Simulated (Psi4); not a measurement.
**PBE0/6-311+G(d,p) run of AlHOF2 (SMILES [OH][Al]([F])[F])**

Aim: the vertical singlet–triplet gap of AlHOF2 at PBE0/6-311+G**, from 2 runs. 

The results are computed with Psi4 1.11.

1 further run of the same task is left out (set aside as unsound or not needed).

## (1) The system as given

AlHOF2: 5 atoms, total charge 0, spin state singlet. As SMILES, `[OH][Al]([F])[F]`. The coordinates come from a PBE0-D4/def2-TZVP relaxation.

Bond lengths: O1–Al2 1.674 Å, Al2–F3 1.633 Å, Al2–F4 1.638 Å, O1–H5 0.955 Å. Angles: O1–Al2–F3 119.1°, O1–Al2–F4 122.4°, F3–Al2–F4 118.6°, Al2–O1–H5 123.7°.

## (2) Energy and forces at PBE0/6-311+G(d,p)

Input file calc.inp:

```
memory 1600 MB

molecule m {
  0 1
  O      0.00850377     2.31869395     0.00453534
  Al     0.35092214    -0.82240881     0.17404378
  F      2.81077864    -1.98534627     1.63007776
  F     -1.69678509    -2.78129891    -1.07090779
  H     -1.37931110     3.13146516    -0.81598374
  units bohr
  symmetry c1
  no_reorient
  no_com
}

set {
  basis 6-311+G**
  puream true
  e_convergence 1e-09
  d_convergence 1e-08
  scf_type pk
  dft_radial_points 99
  dft_spherical_points 590
}

energy_value, wavefunction = gradient('pbe0', return_wfn=True)
oeprop(wavefunction, 'WIBERG_LOWDIN_INDICES', 'MULLIKEN_CHARGES', 'MAYER_INDICES', title='PBE0')
print_variables()
```

Run with:

```sh
$ psi4 -n 1 calc.inp calc.out
```

calc.out:

```text
[...]
  Running in c1 symmetry.
[...]
  Nuclear repulsion =  160.477498817921798
[...]
  Multiplicity = 1
[...]
  Nalpha       = 20
  Nbeta        = 20
[...]
    Number of basis functions: 102
[...]
   @RKS iter   1:  -517.50827370385616   -6.14175e-01   1.00622e-02 ADIIS/DIIS
[...]
   @RKS iter  11:  -517.85018964477433   -7.95808e-13   1.82606e-09 DIIS
[...]
    Orbital Energies [Eh]
    ---------------------
    Doubly Occupied:
       1A    -56.202303     2A    -24.751665     3A    -24.748422
       4A    -19.219232     5A     -4.235000     6A     -2.769028
       7A     -2.764985     8A     -2.763460     9A     -1.204900
      10A     -1.196051    11A     -1.036459    12A     -0.557543
      13A     -0.503470    14A     -0.477028    15A     -0.454287
      16A     -0.452697    17A     -0.439498    18A     -0.431866
      19A     -0.385212    20A     -0.371350
[...]
  @RKS Final Energy:  -517.85018964477433
   => Energetics <=
    Nuclear Repulsion Energy =            160.4774988179217985
    One-Electron Energy =               -1040.6929851261322710
    Two-Electron Energy =                 398.9827852660347958
    DFT Exchange-Correlation Energy =     -36.6174886025986481
    Empirical Dispersion Energy =           0.0000000000000000
    VV10 Nonlocal Energy =                  0.0000000000000000
    Total Energy =                       -517.8501896447743320
[...]
 Multipole Moments:
 ------------------------------------------------------------------------------------
     Multipole            Electronic (a.u.)      Nuclear  (a.u.)        Total (a.u.)
 ------------------------------------------------------------------------------------
 L = 1.  Multiply by 2.5417464519 to convert [e a0] to [Debye]
 Dipole X            :        -13.8357137           13.2766488           -0.5590648
 Dipole Y            :         32.4413218          -31.9101044            0.5312174
 Dipole Z            :         -6.8434615            6.5153979           -0.3280636
 Magnitude           :                                                    0.8380759
[...]
  -Total Gradient:
     Atom            X                  Y                   Z
    ------   -----------------  -----------------  -----------------
       1        0.002760926584    -0.007518084520     0.001568252990
       2        0.000079905793    -0.006144565570    -0.000016612968
       3       -0.011801608524     0.005805200010    -0.006986262802
       4        0.009720898719     0.009242363570     0.005908027512
       5       -0.000777371200    -0.001349387768    -0.000483185639
[...]
  Mulliken Charges: (a.u.)
   Center  Symbol    Alpha    Beta     Spin     Total
       1     O     4.25037  4.25037  0.00000 -0.50074
       2    AL     6.10592  6.10592  0.00000  0.78816
       3     F     4.64928  4.64928  0.00000 -0.29856
       4     F     4.63056  4.63056  0.00000 -0.26112
       5     H     0.36387  0.36387  0.00000  0.27226
   Total alpha = 20.00000, Total beta = 20.00000, Total charge =  0.00000
  Mayer Bond Indices:
[...]
```

Run time: 11 s. Hardware: 1 thread of AMD EPYC 9R45 (Zen 5), shared host; peak memory 0.72 GiB.

## (3) The triplet

Input file alf2ho.in:

```
memory 1600 mb

molecule mol {
  0 3
  O      0.00850377     2.31869395     0.00453534
  Al     0.35092214    -0.82240881     0.17404378
  F      2.81077864    -1.98534627     1.63007776
  F     -1.69678509    -2.78129891    -1.07090779
  H     -1.37931110     3.13146516    -0.81598374
  units bohr
  symmetry c1
  no_reorient
  no_com
}

set reference uks
set puream true
set e_convergence 1e-09
set d_convergence 1e-08
set scf_type pk
set dft_radial_points 99
set dft_spherical_points 590
set maxiter 200

e_tot, wfn = gradient('pbe0/6-311+G**', return_wfn=True)
oeprop(wfn, 'MULLIKEN_CHARGES', 'WIBERG_LOWDIN_INDICES', 'LOWDIN_CHARGES')
print_variables()
```

Run with:

```sh
$ psi4 -n 1 alf2ho.in alf2ho.out
```

alf2ho.out:

```text
[...]
  Running in c1 symmetry.
[...]
  Nuclear repulsion =  160.477498817921798
[...]
  Multiplicity = 3
[...]
  Nalpha       = 21
  Nbeta        = 19
[...]
    Number of basis functions: 102
[...]
   @UKS iter   1:  -517.38176604466707   -4.87667e-01   7.78198e-03 ADIIS/DIIS
[...]
   @UKS iter  16:  -517.59518357031811   -4.54747e-12   8.72533e-09 DIIS
[...]
   @S^2 Observed:                2.002226708E+00
[...]
    Orbital Energies [Eh]
    ---------------------
    Alpha Occupied:
       1A    -56.210902     2A    -24.742797     3A    -24.741820
       4A    -19.439602     5A     -4.245084     6A     -2.776350
       7A     -2.775918     8A     -2.773190     9A     -1.248671
      10A     -1.196975    11A     -1.189188    12A     -0.718265
      13A     -0.624049    14A     -0.574913    15A     -0.500307
      16A     -0.471688    17A     -0.445603    18A     -0.445133
      19A     -0.431083    20A     -0.422595    21A     -0.155765
    Alpha Virtual:
      22A     -0.053014    23A     -0.033807    24A      0.012388
      25A      0.036645    26A      0.047124    27A      0.052111
[...]
  @UKS Final Energy:  -517.59518357031811
   => Energetics <=
    Nuclear Repulsion Energy =            160.4774988179217985
    One-Electron Energy =               -1038.9278074192809527
    Two-Electron Energy =                 397.3825934272188078
    DFT Exchange-Correlation Energy =     -36.5274683961776603
    Empirical Dispersion Energy =           0.0000000000000000
    VV10 Nonlocal Energy =                  0.0000000000000000
    Total Energy =                       -517.5951835703181132
[...]
 Multipole Moments:
 ------------------------------------------------------------------------------------
     Multipole            Electronic (a.u.)      Nuclear  (a.u.)        Total (a.u.)
 ------------------------------------------------------------------------------------
 L = 1.  Multiply by 2.5417464519 to convert [e a0] to [Debye]
 Dipole X            :        -13.6086006           13.2766488           -0.3319517
 Dipole Y            :         33.4932736          -31.9101044            1.5831693
 Dipole Z            :         -6.6963011            6.5153979           -0.1809033
 Magnitude           :                                                    1.6276802
[...]
  -Total Gradient:
     Atom            X                  Y                   Z
    ------   -----------------  -----------------  -----------------
       1       -0.031026925182    -0.091613872939    -0.019579991632
       2       -0.008525959322     0.101784723198    -0.003970073615
       3       -0.022042529742     0.004931741048    -0.013102486329
       4        0.017889104371     0.011711117589     0.010817770107
       5        0.043688069054    -0.026776420036     0.025824430254
[...]
  Mulliken Charges: (a.u.)
   Center  Symbol    Alpha    Beta     Spin     Total
       1     O     4.18033  3.42949  0.75083  0.39018
       2    AL     7.28903  6.00655  1.28248 -0.29557
       3     F     4.52812  4.62554 -0.09742 -0.15367
       4     F     4.55443  4.60839 -0.05396 -0.16282
       5     H     0.44809  0.33002  0.11807  0.22188
   Total alpha = 21.00000, Total beta = 19.00000, Total charge = -0.00000
  Lowdin Charges: (a.u.)
   Center  Symbol    Alpha    Beta     Spin     Total
       1     O     4.47706  3.36957  1.10749  0.15336
[...]
```

Run time: 20 s. Hardware: 1 thread of AMD EPYC 9R45 (Zen 5), shared host; peak memory 0.72 GiB.

## (4) Outcome

Level: PBE0/6-311+G**.

| quantity | value |
| --- | --- |
| singlet: total energy | -517.85019 Eh |
| singlet: dipole moment | 2.13 D |
| singlet: HOMO energy | -10.10 eV |
| singlet: LUMO energy | -1.44 eV |
| singlet: HOMO–LUMO gap | 8.66 eV |
| singlet: largest force on an atom | 0.766 eV/Å |
| triplet: total energy | -517.59518 Eh |
| triplet: dipole moment | 4.14 D |
| triplet: HOMO energy (highest over α and β) | -4.24 eV |
| triplet: ⟨S²⟩ | 2.002 |
| triplet: largest force on an atom | 5.256 eV/Å |
| vertical energy of the triplet above the singlet | 6.939 eV |

At this shape the triplet lies 6.94 eV (670 kJ/mol) above the singlet. The largest force (singlet) is 0.77 eV/Å: the shape isn't a stationary point for this species at this level. Mulliken charges (triplet) run from -0.30 on Al2 to +0.39 on O1; in a basis this large or diffuse they mean little.
